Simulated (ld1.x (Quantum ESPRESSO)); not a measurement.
# An ultrasoft potential for Pt, from input to tests

Task: generate the file, and judge it by its errors in other configurations, its logarithmic derivatives, its ghosts and its cutoff.

Method: ld1.x (Quantum ESPRESSO) 7.5, PBE, scalar-relativistic.

## (1) Starting point

Typed settings, in words:

* element: platinum (Pt, Z = 78)
* type: ultrasoft
* frozen core: [Kr] 4d10 4f14
* valence charge: 18
* reference configuration: 5s2 5p6 5d9 6s1 6p0
* partial waves: 5s (bound): rcut 1.50, rcutus 1.70 bohr; 6s (bound): rcut 1.50, rcutus 1.70 bohr; 5p (bound): rcut 1.45, rcutus 1.85 bohr; 6p (bound, empty): rcut 1.45, rcutus 1.85 bohr; 5d (bound): rcut 1.65, rcutus 1.85 bohr; 5d channel at -0.05 Ry: rcut 1.65, rcutus 1.85 bohr
* local potential: all-electron potential smoothed inside 1.45 bohr (lloc = -1)
* core correction: a·sin(br)/r model core inside 1.65 bohr
* augmentation charge: PSQ, radius 1.15 bohr

An earlier all-electron run gives the scale for the radii.

All-electron outer shells of the reference configuration (PBE, scalar-relativistic, ld1.x):

```tsv
shell	level (eV)	outermost node (bohr)	outermost maximum (bohr)
4d	-306.83	0.20	0.42
5s	-101.82	0.49	0.87
4f	-70.08	–	0.38
5p	-56.02	0.53	0.98
5d	-6.14	0.57	1.26
6s	-5.66	1.14	2.38
6p	-0.84	1.36	3.69
```

## (2) Generating the potential

Contents of Pt.in:

```
 &input
   title='Pt', zed=78., rel=1, dft='PBE', iswitch=3,
   config='[Xe] 4f14 5d9 6s1 6p0',
   nld=3, rlderiv=2.00, eminld=-9.0, emaxld=5.0, deld=0.04
 /
 &inputp
   pseudotype=3, tm=.true., lloc=-1, rcloc=1.45,
   nlcc=.true., rcore=1.65,
   which_augfun='PSQ', rmatch_augfun=1.15,
   file_pseudopw='Pt.UPF', file_wfcaegen='ae.wfc', file_wfcncgen='nc.wfc', file_beta='beta', file_chi='chi', file_wfcusgen='us.wfc'
 /
6
5S  1  0   2.00   0.00  1.50  1.70  0.0
6S  2  0   1.00   0.00  1.50  1.70  0.0
5P  2  1   6.00   0.00  1.45  1.85  0.0
6P  3  1   0.00   0.00  1.45  1.85  0.0
5D  3  2   9.00   0.00  1.65  1.85  0.0
5D  3  2   0.00  -0.05  1.65  1.85  0.0
 &test
   configts(1)='5s2 5p6 5d9 6s1 6p0'
 /
```

On the command line:

```bash
$ ld1.x < Pt.in > Pt.out
```

Output in Pt.out (without the banner and most projector matrices):

```text
     Program LD1 v.7.5
     --------------------------- All-electron run ----------------------------

     Pt
     scalar relativistic calculation

     atomic number is 78.00
     dft =PBE   lsd =0 sic =0 latt =0  beta=0.20 tr2=1.0E-14
     Exchange-correlation= PBE
                           (   1   4   3   4   0   0   0)
     mesh =1277 r(mesh) =  98.81913 a.u. xmin = -7.00 dx = 0.01250
     1 Ry =  13.60569312 eV, c = 137.03599908

     n l     nl                  e(Ry)          e(Ha)          e(eV)
     1 0     1S 1( 2.00)     -5765.1789     -2882.5894    -78439.2542
     2 0     2S 1( 2.00)     -1012.7710      -506.3855    -13779.4512
     2 1     2P 1( 6.00)      -877.5779      -438.7889    -11940.0552
     3 0     3S 1( 2.00)      -237.8928      -118.9464     -3236.6959
     3 1     3P 1( 6.00)      -198.5305       -99.2653     -2701.1453
     4 0     4S 1( 2.00)       -51.1201       -25.5601      -695.5248
     4 1     4P 1( 6.00)       -38.2145       -19.1072      -519.9347
     3 2     3D 1(10.00)      -155.8883       -77.9441     -2120.9682
     5 0     5S 1( 2.00)        -7.4835        -3.7418      -101.8186
     5 1     5P 1( 6.00)        -4.1173        -2.0586       -56.0182
     4 2     4D 1(10.00)       -22.5518       -11.2759      -306.8335
     4 3     4F 1(14.00)        -5.1506        -2.5753       -70.0775
     5 2     5D 1( 9.00)        -0.4514        -0.2257        -6.1410
     6 0     6S 1( 1.00)        -0.4159        -0.2080        -5.6590
     6 1     6P 1( 0.00)        -0.0618        -0.0309        -0.8404

     final scf error:  8.4E-15 reached in  33 iterations

     Etot =  -36827.040744 Ry,  -18413.520372 Ha, -501057.414987 eV

     Ekin =   41083.472486 Ry,   20541.736243 Ha,  558969.119073 eV
     Encl =  -91527.342179 Ry,  -45763.671089 Ha,-1245292.930048 eV
     Eh   =   14325.193858 Ry,    7162.596929 Ha,  194904.191556 eV
     Exc  =    -708.364909 Ry,    -354.182454 Ha,   -9637.795568 eV

     normalization and overlap integrals

     s(1S/1S) =  1.000000  <r> =   0.0171  <r2> =    0.0004  r(max) =   0.0106
     s(2S/2S) =  1.000000  <r> =   0.0723  <r2> =    0.0062  r(max) =   0.0612
     s(2P/2P) =  1.000000  <r> =   0.0652  <r2> =    0.0052  r(max) =   0.0507
     s(3S/3S) =  1.000000  <r> =   0.1871  <r2> =    0.0400  r(max) =   0.1726
     s(3P/3P) =  1.000000  <r> =   0.1882  <r2> =    0.0411  r(max) =   0.1726
     s(4S/4S) =  1.000000  <r> =   0.4150  <r2> =    0.1944  r(max) =   0.3890
     s(4P/4P) =  1.000000  <r> =   0.4419  <r2> =    0.2219  r(max) =   0.4089
     s(3D/3D) =  1.000000  <r> =   0.1704  <r2> =    0.0340  r(max) =   0.1396
     s(5S/5S) =  1.000000  <r> =   0.9525  <r2> =    1.0184  r(max) =   0.8657
     s(5P/5P) =  1.000000  <r> =   1.1047  <r2> =    1.3824  r(max) =   0.9810
     s(4D/4D) =  1.000000  <r> =   0.4682  <r2> =    0.2534  r(max) =   0.4193
     s(4F/4F) =  1.000000  <r> =   0.5162  <r2> =    0.3247  r(max) =   0.3842
     s(5D/5D) =  1.000000  <r> =   1.6991  <r2> =    3.5189  r(max) =   1.2596
     s(6S/6S) =  1.000000  <r> =   2.9330  <r2> =    9.9362  r(max) =   2.3828
     s(6P/6P) =  1.000000  <r> =   5.0579  <r2> =   31.0052  r(max) =   3.6906

     ------------------------ End of All-electron run ------------------------

     --------------------- Generating US pseudopotential ---------------------

      Generating local potential from pseudized AE potential:
      Matching radius rcloc =   1.4500

      Local pseudo, rcloc= 1.445 Estimated cut-off energy=    12.21 Ry

      Computing core charge for nlcc:

       r > 1.66 : true rho core
       r < 1.66 : rho core = a sin(br)/r    a=   0.22  b=   1.71

      Integrated core pseudo-charge :   0.25
      Wfc-us  5S rcutus= 1.679  Estimated cut-off energy=    20.21 Ry
      Wfc-us  6S rcutus= 1.679  Estimated cut-off energy=    40.91 Ry
      Wfc-us  5P rcutus= 1.856  Estimated cut-off energy=    25.22 Ry
      Wfc-us  6P rcutus= 1.856  Estimated cut-off energy=    46.77 Ry
      Wfc-us  5D rcutus= 1.856  Estimated cut-off energy=    33.56 Ry
      Wfc-us  5D rcutus= 1.856  Estimated cut-off energy=    35.17 Ry

     Q pseudized with Bessel functions
     Expected ecutrho=     286.4297 due to l1=  2   l2=  2

     ------------------- End of pseudopotential generation -------------------

     [... the all-electron block is printed once more ...]


     Computing logarithmic derivative in   1.98786
     Computing logarithmic derivative in   1.98786
     Computing the partial wave expansion
     R is outside the sphere for l=    0 j= 0.00
     R is outside the sphere for l=    0 j= 0.00
     R is outside the sphere for l=    1 j= 0.00
     R is outside the sphere for l=    1 j= 0.00
     R is outside the sphere for l=    2 j= 0.00
     R is outside the sphere for l=    2 j= 0.00

     ---------------------- Testing the pseudopotential ----------------------

     Pt
     scalar relativistic calculation

     atomic number is 78.00   valence charge is 18.00
     dft =PBE   lsd =0 sic =0 latt =0  beta=0.20 tr2=1.0E-14
     mesh =1277 r(mesh) =  98.81913 xmin = -7.00 dx = 0.01250

     n l     nl             e AE (Ry)        e PS (Ry)    De AE-PS (Ry)
     1 0     5S   1( 2.00)       -7.48353       -7.48353        0.00000
     2 1     5P   1( 6.00)       -4.11726       -4.11728        0.00001
     3 2     5D   1( 9.00)       -0.45135       -0.45137        0.00002
     2 0     6S   1( 1.00)       -0.41593       -0.41585       -0.00008
     3 1     6P   1( 0.00)       -0.06177       -0.06178        0.00001

     eps = 8.7E-15  iter =  9

     Etot =  -36827.040744 Ry,  -18413.520372 Ha, -501057.414987 eV
     Etotps =  -241.685362 Ry,    -120.842681 Ha,   -3288.296867 eV

     Ekin =      66.641237 Ry,      33.320618 Ha,     906.700220 eV
     Encl =    -521.801162 Ry,    -260.900581 Ha,   -7099.466480 eV
     Ehrt =     204.149693 Ry,     102.074846 Ha,    2777.598072 eV
     Ecxc =     -23.528689 Ry,     -11.764344 Ha,    -320.124122 eV
     (Ecc =      -0.114859 Ry,      -0.057429 Ha,      -1.562733 eV)
     Epseu=      32.853559 Ry,      16.426780 Ha,     446.995444 eV

     ---------------------- End of pseudopotential test ----------------------
```

Run time: 1.1 s. Hardware: 1 thread, shared host. This counts the later configuration tests of the new file too.

All-electron and pseudo partial waves u(r) = r·R(r), from the program's wave files:

```csv
r (bohr),6s AE,6s PS
0.093,0.0474,0.2186
0.185,0.0646,0.4162
0.278,-0.1592,0.5803
0.370,-0.1700,0.6952
0.463,-0.0226,0.7561
0.555,0.1434,0.7606
0.648,0.2585,0.7131
0.740,0.3027,0.6236
0.833,0.2858,0.5020
0.925,0.2251,0.3638
1.018,0.1366,0.2184
1.110,0.0361,0.0791
1.203,-0.0685,-0.0502
1.295,-0.1681,-0.1630
1.388,-0.2609,-0.2611
1.480,-0.3428,-0.3437
1.573,-0.4146,-0.4149
1.665,-0.4747,-0.4747
1.758,-0.5250,-0.5250
1.850,-0.5652,-0.5652
1.943,-0.5970,-0.5970
2.035,-0.6206,-0.6206
2.128,-0.6376,-0.6376
2.220,-0.6482,-0.6482
2.313,-0.6538,-0.6538
2.405,-0.6549,-0.6549
```

## (3) Testing the new file in other configurations

Contents of Pt.test.in:

```
 &input
   title='Pt', zed=78., rel=1, dft='PBE', iswitch=2,
   config='[Xe] 4f14 5d9 6s1 6p0'
 /
 &test
   file_pseudo='Pt.UPF', nconf=8,
   configts(1)='5s2 5p6 5d9 6s1 6p0',
   configts(2)='5s2 5p6 5d9 6s0 6p0',
   configts(3)='5s2 5p6 5d8 6s0 6p0',
   configts(4)='5s2 5p6 5d7 6s0 6p0',
   configts(5)='5s2 5p6 5d8 6s1 6p1',
   configts(6)='5s2 5p6 5d8 6s1 6p0',
   configts(7)='5s2 5p6 5d6 6s0 6p0',
   configts(8)='5s2 5p6 5d10 6s0 6p0'
 /
```

On the command line:

```bash
$ ld1.x < Pt.test.in > Pt.test.out
```

Pt.test.out, the pseudopotential blocks:

```text
     ---------------------- Testing the pseudopotential ----------------------

     Pt
     scalar relativistic calculation

     atomic number is 78.00   valence charge is 18.00
     dft =PBE   lsd =0 sic =0 latt =0  beta=0.20 tr2=1.0E-14
     mesh =1277 r(mesh) =  98.81913 xmin = -7.00 dx = 0.01250

     n l     nl             e AE (Ry)        e PS (Ry)    De AE-PS (Ry)
     1 0     5S   1( 2.00)       -7.48353       -7.48353        0.00000
     2 1     5P   1( 6.00)       -4.11726       -4.11728        0.00001
     3 2     5D   1( 9.00)       -0.45135       -0.45137        0.00002
     2 0     6S   1( 1.00)       -0.41593       -0.41585       -0.00008
     3 1     6P   1( 0.00)       -0.06177       -0.06178        0.00001

     eps = 8.7E-15  iter =  9

     Etot =  -36827.040744 Ry,  -18413.520372 Ha, -501057.414987 eV
     Etotps =  -241.685362 Ry,    -120.842681 Ha,   -3288.296867 eV

     Ekin =      66.641237 Ry,      33.320618 Ha,     906.700220 eV
     Encl =    -521.801162 Ry,    -260.900581 Ha,   -7099.466480 eV
     Ehrt =     204.149693 Ry,     102.074846 Ha,    2777.598072 eV
     Ecxc =     -23.528689 Ry,     -11.764344 Ha,    -320.124122 eV
     (Ecc =      -0.114859 Ry,      -0.057429 Ha,      -1.562733 eV)
     Epseu=      32.853559 Ry,      16.426780 Ha,     446.995444 eV

     ---------------------- End of pseudopotential test ----------------------
```

7 tests gave no usable energy difference (5s2 5p6 5d9 6s0 6p0; 5s2 5p6 5d8 6s0 6p0; 5s2 5p6 5d7 6s0 6p0; 5s2 5p6 5d8 6s1 6p1; others); the test run stopped with "negative rho".

## (4) Scattering by logarithmic derivatives

Taken from the files of the generation run. The phase is arctan(r·u′/u) with u = r·R, unwrapped, with energies in Ry. A pole is an energy at which the radial function vanishes at the test radius. The pseudo phase is shifted by a multiple of π to meet the all-electron one at the reference energy. Levels narrower than the energy grid can be missing from the poles. Left out: p, where the overlap operator is not positive , so their phases aren't trusted. The last column is the largest difference on the grid between −1 and +1 Ry.

```tsv
channel	radius (bohr)	reference (Ry)	poles AE	poles PS	window around the reference with phases within 0.05 rad (Ry)	largest difference near zero (rad)
s	1.99	-0.42	-7.35	-7.35	the whole range	0.001
d	1.99	-0.45	0.97	0.97	below 4.9	0.001
```

Phases (rad) along the scan:

```csv
E (Ry),s AE,s PS,d AE,d PS
-9.00,1.355,1.355,1.398,1.398
-8.52,1.330,1.330,1.393,1.393
-8.04,1.261,1.261,1.387,1.387
-7.56,-0.927,-0.927,1.381,1.381
-7.08,-1.677,-1.677,1.374,1.373
-6.60,-1.732,-1.732,1.366,1.365
-6.12,-1.758,-1.758,1.357,1.356
-5.64,-1.778,-1.778,1.346,1.346
-5.16,-1.796,-1.796,1.333,1.333
-4.68,-1.814,-1.814,1.318,1.318
-4.20,-1.835,-1.835,1.300,1.300
-3.72,-1.858,-1.858,1.276,1.276
-3.24,-1.885,-1.885,1.245,1.244
-2.76,-1.920,-1.919,1.200,1.200
-2.28,-1.964,-1.964,1.131,1.131
-1.80,-2.023,-2.023,1.008,1.007
-1.32,-2.108,-2.108,0.727,0.726
-0.84,-2.238,-2.238,-0.075,-0.075
-0.36,-2.451,-2.451,-1.009,-1.009
0.12,-2.818,-2.817,-1.356,-1.356
0.60,-3.350,-3.349,-1.503,-1.503
1.08,-3.836,-3.835,-1.587,-1.587
1.56,-4.140,-4.139,-1.645,-1.645
2.04,-4.317,-4.316,-1.692,-1.693
2.52,-4.429,-4.428,-1.735,-1.737
3.00,-4.504,-4.503,-1.779,-1.782
3.48,-4.558,-4.557,-1.828,-1.834
3.96,-4.599,-4.598,-1.887,-1.899
4.44,-4.632,-4.631,-1.966,-1.991
4.92,-4.659,-4.658,-2.082,-2.135
```

## (5) Cutoff and ghost test in a Bessel basis

A separate test, outside the generator: the pseudo-atom's Hamiltonian at the reference potential is diagonalised in spherical Bessel functions j_l(qr) that vanish at 20 bohr, with q² up to the cutoff.

No cutoffs are read. The overlap operator is not positive in p (lowest eigenvalue -0.140), so the test is not defined there. The ghost test is not conclusive.

## (6) What came out

| quantity | value |
| --- | --- |
| cutoffs | not determined |
| bound ghosts | not determined |
| configuration tests | no usable energy difference |
| largest phase difference near zero energy, channels read | 0.001 rad |
| lowest eigenvalue of the overlap (Bessel basis) | -0.140 (p) |
| density cutoff estimated by the generator | 286 Ry |

In words: The overlap operator is not positive definite in p, so a plane-wave run would break down once the basis is large enough. The test run broke off, so later configurations gave nothing; no test gave an energy difference. No cutoffs are read. Ghosts could not be judged. Near zero energy the phases of the channels with partial waves that could be evaluated agree within 0.001 rad. 
